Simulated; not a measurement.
# C2H4AlCl (SMILES C=[CH][AlH][Cl]) at B3LYP/6-31G(d) (Cartesian functions)

What is the vertical singlet–triplet gap of C2H4AlCl at B3LYP/6-31G* (Cartesian functions)? 

The calculation is run with an electronic-structure code.

55 further runs of the same task are left out: 55 set aside as unsound or not needed. Runs told in other sessions of the task aren't counted.

## Step 1: Starting point

The species is C2H4AlCl (8 atoms), meant as a singlet with charge 0. SMILES: `C=[CH][AlH][Cl]`. The shape is that of a PBE0-D4/def2-TZVP optimisation. This is one conformer, not always the lowest.

Bond lengths: C1–C2 1.335 Å, C2–Al3 1.929 Å, Al3–Cl4 2.104 Å, C1–H5 1.088 Å, C1–H6 1.088 Å, C2–H7 1.090 Å, Al3–H8 1.576 Å. Angles: C1–C2–Al3 121.5°, C2–Al3–Cl4 116.6°, C1–C2–H7 117.1°, Al3–C2–H7 121.4°, C2–C1–H5 121.8°, C2–C1–H6 122.6°, C2–Al3–H8 125.7°, Cl4–Al3–H8 117.6°, H5–C1–H6 115.6°.

## Step 2: The energy at B3LYP/6-31G(d) (Cartesian functions)

Input file in.yaml:

```yaml
crystal:
  periodic: [false, false, false]
  atoms:
    - {symbol: C, position_ang: [-0.360500, 1.303800, -0.310600]}
    - {symbol: C, position_ang: [0.455600, 0.478900, 0.350300]}
    - {symbol: Al, position_ang: [0.279600, -1.437300, 0.212700]}
    - {symbol: Cl, position_ang: [-1.264200, -2.156100, -1.022900]}
    - {symbol: H, position_ang: [-1.156200, 0.930300, -0.951000]}
    - {symbol: H, position_ang: [-0.276800, 2.387000, -0.246600]}
    - {symbol: H, position_ang: [1.226800, 0.936000, 0.970800]}
    - {symbol: H, position_ang: [1.187800, -2.499800, 0.941600]}
basis:
  gaussian: {orbitals: "6-31G*"}
hamiltonian: {xc: {name: B3LYP}}
accuracy: high
output: {orbitals: {seedname: orbitals}}
```

Launch:

```bash
$ dft run in.yaml --threads 1 --pin off --max-ram 3480MiB --events-out events.jsonl --progress --plain --runs-dir runs
```

The program printed:

```text
Warning: RAYON_NUM_THREADS=1 ignored (pool sized by the plan → 1); use --threads N
Functional definition: B3LYP
  name "B3LYP"
  parameter a0 = 0.2
  parameter ax = 0.72
  parameter ac = 0.81
  exchange = (1 - a0 - ax)*slater_x + ax*b88_x + a0*exact_x
  correlation = (1 - ac)*vwn_rpa_c + ac*lyp_c
1654 factors; integrals over basis functions are off by at most 6.7e-9 eV
mean field evaluation 1: about -21254.9176 eV, gradient 4.4e1 eV
mean field evaluation 2: about -21250.4872 eV, gradient 5.7e1 eV
mean field evaluation 4: about -21259.9132 eV, gradient 2.9e0 eV
mean field evaluation 8: about -21260.0286 eV, gradient 6.9e-2 eV
mean field evaluation 16: about -21260.0287 eV, gradient 4.3e-6 eV
mean field -21260.02865196 eV, -781.2916423947 hartree, gradient 3.0e-8 eV, S^2 0.000000; 0 other end points of the search recorded, 0 dependent functions left out
reference -21260.02869211 eV, -781.2916438700 hartree; 23, 23 occupied and 53, 53 virtual orbitals, 1654 factors
Total energy: -21260.02869211 eV, -781.2916438700 hartree
```

Run time: 13 s. Hardware: 1 thread of Arm Neoverse N1, shared host; peak memory 0.24 GiB.

## Step 3: The triplet

Input file job.yaml:

```yaml
crystal:
  periodic: [false, false, false]
  atoms:
    - {symbol: C, position_ang: [-0.360500, 1.303800, -0.310600]}
    - {symbol: C, position_ang: [0.455600, 0.478900, 0.350300]}
    - {symbol: Al, position_ang: [0.279600, -1.437300, 0.212700]}
    - {symbol: Cl, position_ang: [-1.264200, -2.156100, -1.022900]}
    - {symbol: H, position_ang: [-1.156200, 0.930300, -0.951000]}
    - {symbol: H, position_ang: [-0.276800, 2.387000, -0.246600]}
    - {symbol: H, position_ang: [1.226800, 0.936000, 0.970800]}
    - {symbol: H, position_ang: [1.187800, -2.499800, 0.941600]}
basis:
  gaussian:
    orbitals: "6-31G*"
magnetization:
  spin_polarized: true
  initial_magnetization: 2
hamiltonian:
  xc: {name: B3LYP}
accuracy: high
output:
  orbitals: {seedname: orbitals}
```

Launch:

```bash
$ dft run job.yaml --threads 1 --pin off --max-ram 3480MiB --events-out events.jsonl --progress --plain --runs-dir runs
```

The program printed:

```text
Warning: RAYON_NUM_THREADS=1 ignored (pool sized by the plan → 1); use --threads N
[... 7 set-up lines as earlier in the session ...]
1654 factors; integrals over basis functions are off by at most 6.7e-9 eV
mean field evaluation 1: about -21240.9918 eV, gradient 4.5e1 eV
mean field evaluation 2: about -21137.7295 eV, gradient 1.1e2 eV
mean field evaluation 4: about -21251.7441 eV, gradient 2.2e1 eV
mean field evaluation 8: about -21255.9126 eV, gradient 3.8e-1 eV
mean field evaluation 16: about -21256.0159 eV, gradient 2.0e-3 eV
mean field evaluation 32: about -21256.0159 eV, gradient 6.2e-7 eV
mean field -21256.01594851 eV, -781.1441782627 hartree, gradient 6.7e-8 eV, S^2 2.004946; 2 other end points of the search recorded, 0 dependent functions left out
reference -21256.01598868 eV, -781.1441797389 hartree; 24, 22 occupied and 52, 54 virtual orbitals, 1654 factors
Total energy: -21256.01598868 eV, -781.1441797389 hartree
```

It took 28 s on 1 thread of Arm Neoverse N1, shared host; peak memory 0.35 GiB.

## Step 4: What came out

At B3LYP/6-31G* (Cartesian functions):

```
                                        quantity          value
                           singlet: total energy  -781.29164 Eh
                            singlet: HOMO energy       -7.82 eV
                            singlet: LUMO energy       -1.72 eV
                          singlet: HOMO–LUMO gap        6.10 eV
                           triplet: total energy  -781.14418 Eh
     triplet: HOMO energy (highest over α and β)       -4.06 eV
                                   triplet: ⟨S²⟩          2.005
vertical energy of the triplet above the singlet       4.013 eV
```

In words: At this shape the triplet lies 4.01 eV (387 kJ/mol) above the singlet.
